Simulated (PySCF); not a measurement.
**CH8AsGaS: NMR shifts at several levels of theory**


The runs use PySCF 2.14.0, with density-fitted response routines of our own; the level of theory stands in each step. All values are computed, except where a source is named. Atoms count from 0, in the outputs and in this text.

## Step 1: The starting structure

12 atoms, charge 0, multiplicity 1; geometry from: GFN2-xTB. The atoms were then displaced at random by about 0.01 Å, so the start is not that level's minimum.

Bonds of the start (Å): C0–S1 1.82, S1–Ga2 2.20, Ga2–As3 2.90, C0–H4 1.11, C0–H5 1.08, C0–H6 1.11, Ga2–H7 1.58, Ga2–H8 1.62, As3–H9 1.50, As3–H10 1.47, As3–H11 1.46.

## Step 2: Relaxing the molecule at PBE0-D3(BJ)/def2-SVP

What the job is given:

```
{"job": {"xc": "PBE0", "basis": "def2-SVP", "d3": "d3bj", "grid": 1, "shake": 0.01, "kind": "geom"}, "charge": 0, "multiplicity": 1}
C     -1.999520     0.338540     0.364090
S     -1.921550    -1.388200    -0.213790
Ga     0.179250    -1.655800     0.392920
As     1.591640     0.642540    -0.673900
H     -3.062780     0.552300     0.588260
H     -1.401900     0.521050     1.244380
H     -1.687360     1.022090    -0.446570
H      1.182800    -2.723850    -0.195380
H      0.618440    -0.949730     1.778130
H      1.501930     1.740370     0.346530
H      2.102410     1.584470    -1.683690
H      2.936320     0.287970    -0.215850
```

Started as:

```console
$ OMP_NUM_THREADS=1 python probes_run.py task.json out
```

One launch serves the whole session: the jobs run in the order shown.

Log:

```text
step   0  E = -4600.44523739  max force = 0.020972
step   1  E = -4600.45168180  max force = 0.007066
step   2  E = -4600.45242349  max force = 0.002203
step   3  E = -4600.45325356  max force = 0.003017
step   4  E = -4600.45415253  max force = 0.004680
step   5  E = -4600.45511221  max force = 0.003397
step   6  E = -4600.45629586  max force = 0.004993
step   7  E = -4600.45751662  max force = 0.003764
step   8  E = -4600.45783644  max force = 0.003745
step   9  E = -4600.45840800  max force = 0.002030
step  10  E = -4600.45851784  max force = 0.000843
step  11  E = -4600.45856290  max force = 0.000555
step  12  E = -4600.45858571  max force = 0.000267
step  13  E = -4600.45860593  max force = 0.000270
step  14  E = -4600.45862061  max force = 0.000407
optimisation converged
```

Run time: 2.8 min. Hardware: 1 thread of Arm Neoverse V2, shared host; peak memory 0.54 GiB.

Relaxation path:

| step | energy from step 0 (eV) | largest force component (eV/Å) |
| --- | --- | --- |
| 0 | 0.0000 | 1.0784 |
| 1 | -0.1754 | 0.3633 |
| 2 | -0.1955 | 0.1133 |
| 3 | -0.2181 | 0.1551 |
| 4 | -0.2426 | 0.2407 |
| 5 | -0.2687 | 0.1747 |
| 6 | -0.3009 | 0.2568 |
| 7 | -0.3341 | 0.1936 |
| 8 | -0.3428 | 0.1926 |
| 9 | -0.3584 | 0.1044 |
| 10 | -0.3614 | 0.0433 |
| 11 | -0.3626 | 0.0285 |
| 12 | -0.3632 | 0.0137 |
| 13 | -0.3638 | 0.0139 |
| 14 | -0.3642 | 0.0209 |

Distances of close pairs at the start and the end, largest changes first:

| bond | before (Å) | after (Å) | change (Å) |
| --- | --- | --- | --- |
| Ga2–As3 | 2.901 | 2.696 | -0.205 |
| As3–H11 | 1.464 | 1.521 | +0.057 |
| Ga2–H8 | 1.616 | 1.570 | -0.045 |
| S1–Ga2 | 2.203 | 2.243 | +0.040 |
| As3–H10 | 1.472 | 1.510 | +0.038 |
| C0–H5 | 1.080 | 1.099 | +0.020 |
| Ga2–H7 | 1.579 | 1.566 | -0.013 |
| As3–H9 | 1.502 | 1.511 | +0.010 |

The next job starts from the end point, and lists it.

| at the end point | value |
| --- | --- |
| point group (found at 0.08 Å tolerance) | C1 |
| rotational constants (GHz, main isotopes) | 2.647, 1.104, 0.873 |
| dipole moment (D) | 3.41 |

## Step 3: Shielding tensors: PBE0/pcSseg-1

What the job is given:

```
{"job": {"kind": "nmr", "xc": "PBE0", "basis": "pcSseg-1", "pop": false}, "charge": 0, "multiplicity": 1}
C     -2.087847     0.624742     0.654983
S     -1.449953    -0.560450    -0.576861
Ga     0.278082    -1.503049     0.499114
As     1.895894     0.421550    -0.472947
H     -3.145898     0.401431     0.852296
H     -1.536342     0.564158     1.603702
H     -2.014084     1.648613     0.261440
H      0.915163    -2.730674    -0.235009
H      0.360594    -1.182881     2.034127
H      1.364863     1.809599    -0.197371
H      1.791574     0.484590    -1.978137
H      3.373799     0.766871    -0.369234
```

With the program's defaults for keys left out, this is: GIAO PBE0/pcSseg-1 NMR shielding, non-relativistic, gas phase.

Log:

```text
coarse grid: 46024 points
cycle   1  E = -4600.5682915704  dE = -1.382e+00  |g| = 1.184e+00  |ddm| = 3.182e+00
cycle   2  E = -4600.5102058624  dE =  5.809e-02  |g| = 1.247e+00  |ddm| = 1.297e+00
cycle   3  E = -4600.6591775359  dE = -1.490e-01  |g| = 1.692e-01  |ddm| = 9.068e-01
cycle   4  E = -4600.6637020923  dE = -4.525e-03  |g| = 4.127e-02  |ddm| = 1.850e-01
cycle   5  E = -4600.6640242354  dE = -3.221e-04  |g| = 4.965e-03  |ddm| = 4.486e-02
cycle   6  E = -4600.6640285690  dE = -4.334e-06  |g| = 1.621e-03  |ddm| = 7.187e-03
final grid: 92296 points
cycle   7  E = -4600.6639718561  dE = -1.699e-09  |g| = 1.843e-03  |ddm| = 3.862e-03
cycle   8  E = -4600.6639716198  dE =  2.363e-07  |g| = 2.264e-03  |ddm| = 3.776e-03
cycle   9  E = -4600.6639726297  dE = -1.010e-06  |g| = 1.696e-04  |ddm| = 1.891e-03
cycle  10  E = -4600.6639726373  dE = -7.531e-09  |g| = 3.351e-05  |ddm| = 2.313e-04
cycle  11  E = -4600.6639726375  dE = -1.837e-10  |g| = 2.277e-06  |ddm| = 2.495e-05
converged SCF energy = -4600.6639726375

GIAO shielding tensors (ppm)
atom      isotropic    diamagn.    paramagn.     s11        s22        s33       span
  0 C      166.357     250.134     -83.777    147.793    160.221    191.057     43.264
  1 S      675.886    1058.652    -382.766    619.213    640.074    768.370    149.157
  2 Ga    1435.030    2638.009   -1202.979   1336.219   1434.172   1534.697    198.478
  3 As    1788.950    2878.180   -1089.230   1757.437   1785.554   1823.859     66.422
  4 H       28.990      28.321       0.669     22.898     26.037     38.037     15.139
  5 H       29.448      30.547      -1.099     23.797     29.181     35.365     11.568
  6 H       29.192      30.359      -1.167     23.518     26.788     37.270     13.752
  7 H       26.378      27.900      -1.522     19.692     21.989     37.452     17.760
  8 H       26.394      28.269      -1.875     20.538     22.282     36.362     15.824
  9 H       27.988      29.551      -1.563     21.112     23.827     39.024     17.913
 10 H       27.940      28.904      -0.964     21.187     23.161     39.471     18.284
 11 H       27.341      27.889      -0.548     20.116     20.448     41.461     21.345
```

Wall time 19 s (1 thread of Arm Neoverse V2, shared host); peak memory 0.91 GiB.

Shifts follow as δ = σ(reference) − σ, with reference shieldings (ppm) from runs at the same level and on the same kind of geometry: ¹H TMS 31.27, ¹³C TMS 184.4, ³³S CS2 496, ⁷¹Ga GaH4- 1710, ⁷⁵As AsH3 1910. The references are single molecules in the gas phase. Shifts against hydride references such as AlH4− lie on their own scale. Atoms listed in one row are averaged.

| atoms | environment | σ (ppm) | δ (ppm) |
| --- | --- | --- | --- |
| C0 | methyl carbon bonded to S | 166.4 | 18.1 |
| H7, H8 | hydrogen on a Ga bonded to As, S | 26.39 | 4.88 |
| H9, H10, H11 | hydrogen on an arsenic bonded to Ga | 27.76 | 3.51 |
| H4, H5, H6 | hydrogen on a methyl carbon bonded to S | 29.21 | 2.06 |
| S1 | sulfur bonded to C, Ga | 676 | -180 |
| Ga2 | Ga bonded to As, S, 2 H | 1435 | 275 |
| As3 | arsenic bonded to Ga, 3 H | 1789 | 121 |

## Step 4: Nuclear shieldings: mPW1PW91/pcSseg-1

Same as in step 3 but for these lines:

```diff
@@ -1,2 +1,2 @@
-{"job": {"kind": "nmr", "xc": "PBE0", "basis": "pcSseg-1", "pop": false}, "charge": 0, "multiplicity": 1}
+{"job": {"kind": "nmr", "xc": "mPW1PW91", "basis": "pcSseg-1", "pop": false}, "charge": 0, "multiplicity": 1}
 C     -2.087847     0.624742     0.654983
```

Level: GIAO mPW1PW91/pcSseg-1 NMR shielding, non-relativistic, gas phase.

Log:

```text
coarse grid: 46024 points
cycle   1  E = -4601.6427188899  dE = -1.379e+00  |g| = 1.168e+00  |ddm| = 3.176e+00
cycle   2  E = -4601.5851014832  dE =  5.762e-02  |g| = 1.233e+00  |ddm| = 1.295e+00
cycle   3  E = -4601.7320850668  dE = -1.470e-01  |g| = 1.678e-01  |ddm| = 9.047e-01
cycle   4  E = -4601.7365654754  dE = -4.480e-03  |g| = 4.062e-02  |ddm| = 1.836e-01
cycle   5  E = -4601.7368770874  dE = -3.116e-04  |g| = 4.878e-03  |ddm| = 4.404e-02
cycle   6  E = -4601.7368812089  dE = -4.121e-06  |g| = 1.585e-03  |ddm| = 7.148e-03
final grid: 92296 points
cycle   7  E = -4601.7368058223  dE = -3.690e-08  |g| = 1.802e-03  |ddm| = 3.870e-03
cycle   8  E = -4601.7368056423  dE =  1.799e-07  |g| = 2.189e-03  |ddm| = 3.731e-03
cycle   9  E = -4601.7368065373  dE = -8.950e-07  |g| = 1.634e-04  |ddm| = 1.842e-03
cycle  10  E = -4601.7368065442  dE = -6.858e-09  |g| = 3.311e-05  |ddm| = 2.213e-04
cycle  11  E = -4601.7368065444  dE = -1.919e-10  |g| = 2.370e-06  |ddm| = 2.532e-05
converged SCF energy = -4601.7368065444

GIAO shielding tensors (ppm)
atom      isotropic    diamagn.    paramagn.     s11        s22        s33       span
  0 C      165.319     250.101     -84.782    147.101    159.081    189.775     42.674
  1 S      671.740    1058.891    -387.151    614.605    635.293    765.321    150.715
  2 Ga    1429.483    2638.200   -1208.717   1332.385   1427.823   1528.241    195.857
  3 As    1777.513    2878.421   -1100.908   1746.665   1774.717   1811.158     64.492
  4 H       29.045      28.333       0.713     22.986     26.097     38.053     15.066
  5 H       29.487      30.621      -1.133     23.855     29.212     35.396     11.541
  6 H       29.246      30.414      -1.167     23.606     26.843     37.290     13.684
  7 H       26.445      27.959      -1.514     19.769     22.062     37.503     17.734
  8 H       26.455      28.348      -1.893     20.610     22.332     36.421     15.811
  9 H       28.041      29.648      -1.607     21.186     23.901     39.035     17.850
 10 H       27.991      28.983      -0.992     21.255     23.239     39.478     18.223
 11 H       27.400      27.942      -0.542     20.214     20.530     41.456     21.243
```

It took 25 s on 1 thread of Arm Neoverse V2, shared host; peak memory 0.91 GiB.

This run: δ C0 18.2, S1 -179, Ga2 274, As3 120, H7 4.87, H9 3.51 ppm (means over like atoms).

## Step 5: NMR shieldings: WP04/pcSseg-1

Same as in step 4 but for these lines:

```diff
@@ -1,2 +1,2 @@
-{"job": {"kind": "nmr", "xc": "mPW1PW91", "basis": "pcSseg-1", "pop": false}, "charge": 0, "multiplicity": 1}
+{"job": {"kind": "nmr", "xc": "WP04", "basis": "pcSseg-1", "pop": false}, "charge": 0, "multiplicity": 1}
 C     -2.087847     0.624742     0.654983
```

Level: GIAO WP04/pcSseg-1 NMR shielding, non-relativistic, gas phase.

Log:

```text
coarse grid: 46024 points
cycle   1  E = -4628.8902609045  dE = -1.375e+00  |g| = 6.518e-01  |ddm| = 3.151e+00
cycle   2  E = -4628.8055006509  dE =  8.476e-02  |g| = 7.902e-01  |ddm| = 1.565e+00
cycle   3  E = -4628.9502450291  dE = -1.447e-01  |g| = 1.579e-01  |ddm| = 1.153e+00
cycle   4  E = -4628.9571274298  dE = -6.882e-03  |g| = 4.190e-02  |ddm| = 2.382e-01
cycle   5  E = -4628.9575629460  dE = -4.355e-04  |g| = 1.263e-02  |ddm| = 5.196e-02
cycle   6  E = -4628.9575907268  dE = -2.778e-05  |g| = 3.376e-03  |ddm| = 1.255e-02
cycle   7  E = -4628.9575937158  dE = -2.989e-06  |g| = 1.147e-03  |ddm| = 4.887e-03
final grid: 92296 points
cycle   8  E = -4628.9575001033  dE =  3.198e-07  |g| = 1.688e-03  |ddm| = 3.418e-03
cycle   9  E = -4628.9574991222  dE =  9.812e-07  |g| = 2.576e-03  |ddm| = 3.921e-03
cycle  10  E = -4628.9575008067  dE = -1.684e-06  |g| = 1.449e-04  |ddm| = 2.362e-03
cycle  11  E = -4628.9575008099  dE = -3.268e-09  |g| = 1.429e-05  |ddm| = 1.273e-04
cycle  12  E = -4628.9575008100  dE = -3.001e-11  |g| = 2.241e-06  |ddm| = 1.759e-05
converged SCF energy = -4628.9575008100

GIAO shielding tensors (ppm)
atom      isotropic    diamagn.    paramagn.     s11        s22        s33       span
  0 C      151.871     250.315     -98.444    134.981    144.331    176.302     41.321
  1 S      603.119    1063.030    -459.911    534.126    556.472    718.759    184.632
  2 Ga    1424.904    2643.463   -1218.559   1340.205   1422.033   1512.475    172.270
  3 As    1651.119    2884.311   -1233.192   1631.654   1651.058   1670.644     38.990
  4 H       29.416      28.141       1.275     23.839     26.549     37.859     14.019
  5 H       29.824      31.717      -1.893     24.573     29.395     35.504     10.930
  6 H       29.593      31.105      -1.512     24.373     27.253     37.153     12.780
  7 H       27.327      28.778      -1.451     20.846     23.014     38.122     17.276
  8 H       27.327      29.505      -2.178     21.663     23.187     37.131     15.468
  9 H       28.672      31.072      -2.400     22.154     24.800     39.062     16.908
 10 H       28.598      30.080      -1.482     22.168     24.178     39.448     17.280
 11 H       28.049      28.687      -0.638     21.330     21.590     41.229     19.899
```

Wall time 25 s (1 thread of Arm Neoverse V2, shared host); peak memory 0.97 GiB.

This run: δ C0 20.6, S1 -141, Ga2 242, As3 104, H7 4.24, H9 3.12 ppm (means over like atoms).

## Step 6: NMR shieldings: B97-2/pcSseg-1

Same as in step 5 but for these lines:

```diff
@@ -1,2 +1,2 @@
-{"job": {"kind": "nmr", "xc": "WP04", "basis": "pcSseg-1", "pop": false}, "charge": 0, "multiplicity": 1}
+{"job": {"kind": "nmr", "xc": "B97-2", "basis": "pcSseg-1", "pop": false}, "charge": 0, "multiplicity": 1}
 C     -2.087847     0.624742     0.654983
```

With the program's defaults for keys left out, this is: GIAO B97-2/pcSseg-1 NMR shielding, non-relativistic, gas phase.

Log:

```text
coarse grid: 46024 points
cycle   1  E = -4602.4095492828  dE = -1.385e+00  |g| = 1.031e+00  |ddm| = 3.157e+00
cycle   2  E = -4602.3530228450  dE =  5.653e-02  |g| = 1.096e+00  |ddm| = 1.268e+00
cycle   3  E = -4602.4810105918  dE = -1.280e-01  |g| = 1.713e-01  |ddm| = 9.094e-01
cycle   4  E = -4602.4860997741  dE = -5.089e-03  |g| = 3.818e-02  |ddm| = 1.991e-01
cycle   5  E = -4602.4864258010  dE = -3.260e-04  |g| = 4.720e-03  |ddm| = 4.642e-02
cycle   6  E = -4602.4864306120  dE = -4.811e-06  |g| = 1.422e-03  |ddm| = 7.492e-03
final grid: 92296 points
cycle   7  E = -4602.4863538459  dE = -2.526e-08  |g| = 1.529e-03  |ddm| = 3.859e-03
cycle   8  E = -4602.4863536799  dE =  1.660e-07  |g| = 1.814e-03  |ddm| = 3.721e-03
cycle   9  E = -4602.4863544356  dE = -7.558e-07  |g| = 1.234e-04  |ddm| = 1.895e-03
cycle  10  E = -4602.4863544405  dE = -4.862e-09  |g| = 3.446e-05  |ddm| = 1.881e-04
cycle  11  E = -4602.4863544407  dE = -2.356e-10  |g| = 3.505e-06  |ddm| = 2.847e-05
converged SCF energy = -4602.4863544407

GIAO shielding tensors (ppm)
atom      isotropic    diamagn.    paramagn.     s11        s22        s33       span
  0 C      165.000     249.847     -84.847    146.996    158.508    189.496     42.501
  1 S      669.300    1059.273    -389.973    611.487    632.350    764.064    152.577
  2 Ga    1437.228    2638.981   -1201.753   1339.610   1436.530   1535.545    195.935
  3 As    1764.987    2879.279   -1114.291   1735.312   1762.928   1796.721     61.409
  4 H       29.091      28.346       0.745     23.090     26.160     38.024     14.934
  5 H       29.534      30.746      -1.212     23.972     29.217     35.412     11.439
  6 H       29.287      30.510      -1.223     23.693     26.894     37.274     13.581
  7 H       26.547      28.062      -1.516     19.911     22.178     37.550     17.639
  8 H       26.561      28.482      -1.921     20.744     22.464     36.475     15.731
  9 H       28.123      29.813      -1.690     21.339     24.032     38.999     17.659
 10 H       28.069      29.114      -1.045     21.396     23.380     39.432     18.036
 11 H       27.469      28.047      -0.578     20.349     20.668     41.389     21.040
```

Wall time 18 s (1 thread of Arm Neoverse V2, shared host); peak memory 0.97 GiB.

Key values: δ C0 18.7, S1 -169, Ga2 269, As3 119, H7 4.82, H9 3.49 ppm (means over like atoms).

## Step 7: Shielding tensors: BHandHLYP/pcSseg-1

Same as in step 6 but for these lines:

```diff
@@ -1,2 +1,2 @@
-{"job": {"kind": "nmr", "xc": "B97-2", "basis": "pcSseg-1", "pop": false}, "charge": 0, "multiplicity": 1}
+{"job": {"kind": "nmr", "xc": "BHandHLYP", "basis": "pcSseg-1", "pop": false}, "charge": 0, "multiplicity": 1}
 C     -2.087847     0.624742     0.654983
```

With the program's defaults for keys left out, this is: GIAO BHandHLYP/pcSseg-1 NMR shielding, non-relativistic, gas phase.

Log:

```text
coarse grid: 46024 points
cycle   1  E = -4601.2194864402  dE = -1.418e+00  |g| = 9.470e-01  |ddm| = 3.113e+00
cycle   2  E = -4601.2283167110  dE = -8.830e-03  |g| = 8.209e-01  |ddm| = 9.495e-01
cycle   3  E = -4601.2887692890  dE = -6.045e-02  |g| = 9.611e-02  |ddm| = 5.356e-01
cycle   4  E = -4601.2897860847  dE = -1.017e-03  |g| = 2.444e-02  |ddm| = 7.028e-02
cycle   5  E = -4601.2898485850  dE = -6.250e-05  |g| = 4.771e-03  |ddm| = 1.865e-02
cycle   6  E = -4601.2898524865  dE = -3.902e-06  |g| = 1.165e-03  |ddm| = 6.356e-03
final grid: 92296 points
cycle   7  E = -4601.2898047292  dE = -2.558e-07  |g| = 9.162e-04  |ddm| = 2.528e-03
cycle   8  E = -4601.2898047850  dE = -5.577e-08  |g| = 8.579e-04  |ddm| = 1.797e-03
cycle   9  E = -4601.2898049444  dE = -1.594e-07  |g| = 8.474e-05  |ddm| = 8.319e-04
cycle  10  E = -4601.2898049455  dE = -1.070e-09  |g| = 1.603e-05  |ddm| = 7.310e-05
cycle  11  E = -4601.2898049456  dE = -8.640e-11  |g| = 8.600e-06  |ddm| = 3.308e-05
converged SCF energy = -4601.2898049456

GIAO shielding tensors (ppm)
atom      isotropic    diamagn.    paramagn.     s11        s22        s33       span
  0 C      167.081     248.846     -81.765    149.491    161.711    190.043     40.551
  1 S      694.702    1058.764    -364.063    631.383    647.840    804.881    173.498
  2 Ga    1493.242    2637.245   -1144.003   1389.475   1504.180   1586.070    196.595
  3 As    1793.796    2877.801   -1084.005   1766.236   1787.723   1827.429     61.192
  4 H       29.205      28.419       0.786     23.029     26.288     38.298     15.269
  5 H       29.715      30.642      -0.927     23.966     29.493     35.685     11.719
  6 H       29.441      30.472      -1.032     23.728     27.047     37.547     13.819
  7 H       26.825      28.109      -1.284     20.133     22.382     37.959     17.826
  8 H       26.843      28.448      -1.605     21.069     22.596     36.864     15.795
  9 H       28.201      29.874      -1.673     21.278     24.065     39.259     17.982
 10 H       28.143      29.223      -1.080     21.335     23.390     39.704     18.369
 11 H       27.697      28.210      -0.513     20.617     20.862     41.611     20.994
```

It took 20 s on 1 thread of Arm Neoverse V2, shared host; peak memory 0.97 GiB.

In short: δ C0 16.9, S1 -202, Ga2 255, As3 118, H7 4.61, H9 3.43 ppm (means over like atoms).

## Step 8: Shielding tensors: CAM-B3LYP/pcSseg-1

Same as in step 7 but for these lines:

```diff
@@ -1,2 +1,2 @@
-{"job": {"kind": "nmr", "xc": "BHandHLYP", "basis": "pcSseg-1", "pop": false}, "charge": 0, "multiplicity": 1}
+{"job": {"kind": "nmr", "xc": "CAM-B3LYP", "basis": "pcSseg-1", "pop": false}, "charge": 0, "multiplicity": 1}
 C     -2.087847     0.624742     0.654983
```

Method: GIAO CAM-B3LYP/pcSseg-1 NMR shielding, non-relativistic, gas phase.

Log:

```text
coarse grid: 46024 points
cycle   1  E = -4601.5186036576  dE = -1.392e+00  |g| = 1.196e+00  |ddm| = 3.125e+00
cycle   2  E = -4601.5076262720  dE =  1.098e-02  |g| = 1.153e+00  |ddm| = 1.145e+00
cycle   3  E = -4601.6175998549  dE = -1.100e-01  |g| = 1.236e-01  |ddm| = 6.695e-01
cycle   4  E = -4601.6190351104  dE = -1.435e-03  |g| = 3.487e-02  |ddm| = 7.980e-02
cycle   5  E = -4601.6191393118  dE = -1.042e-04  |g| = 5.385e-03  |ddm| = 2.285e-02
cycle   6  E = -4601.6191453515  dE = -6.040e-06  |g| = 1.356e-03  |ddm| = 8.296e-03
final grid: 92296 points
cycle   7  E = -4601.6190773107  dE = -4.687e-07  |g| = 1.045e-03  |ddm| = 3.191e-03
cycle   8  E = -4601.6190773858  dE = -7.505e-08  |g| = 1.071e-03  |ddm| = 2.029e-03
cycle   9  E = -4601.6190775796  dE = -1.939e-07  |g| = 1.319e-04  |ddm| = 8.885e-04
cycle  10  E = -4601.6190775823  dE = -2.668e-09  |g| = 2.933e-05  |ddm| = 1.172e-04
cycle  11  E = -4601.6190775826  dE = -2.638e-10  |g| = 1.596e-05  |ddm| = 5.894e-05
converged SCF energy = -4601.6190775826

GIAO shielding tensors (ppm)
atom      isotropic    diamagn.    paramagn.     s11        s22        s33       span
  0 C      165.580     248.903     -83.323    146.693    160.472    189.577     42.884
  1 S      669.658    1058.946    -389.288    609.922    627.254    771.797    161.874
  2 Ga    1417.569    2637.561   -1219.992   1327.409   1412.962   1512.336    184.927
  3 As    1763.823    2877.518   -1113.696   1733.161   1758.824   1799.482     66.321
  4 H       29.100      28.323       0.777     23.012     26.242     38.046     15.033
  5 H       29.598      30.739      -1.142     23.972     29.392     35.429     11.456
  6 H       29.321      30.505      -1.184     23.692     26.978     37.292     13.601
  7 H       26.476      27.945      -1.469     19.768     22.106     37.555     17.787
  8 H       26.503      28.379      -1.876     20.682     22.382     36.444     15.762
  9 H       28.115      29.799      -1.684     21.241     23.989     39.115     17.873
 10 H       28.073      29.081      -1.008     21.330     23.323     39.565     18.234
 11 H       27.571      28.000      -0.428     20.485     20.763     41.466     20.982
```

Wall time 27 s (1 thread of Arm Neoverse V2, shared host); peak memory 1 GiB.

In short: δ C0 16.9, S1 -182, Ga2 289, As3 119, H7 4.84, H9 3.41 ppm (means over like atoms).

(Part 1 of 2 ends here.)
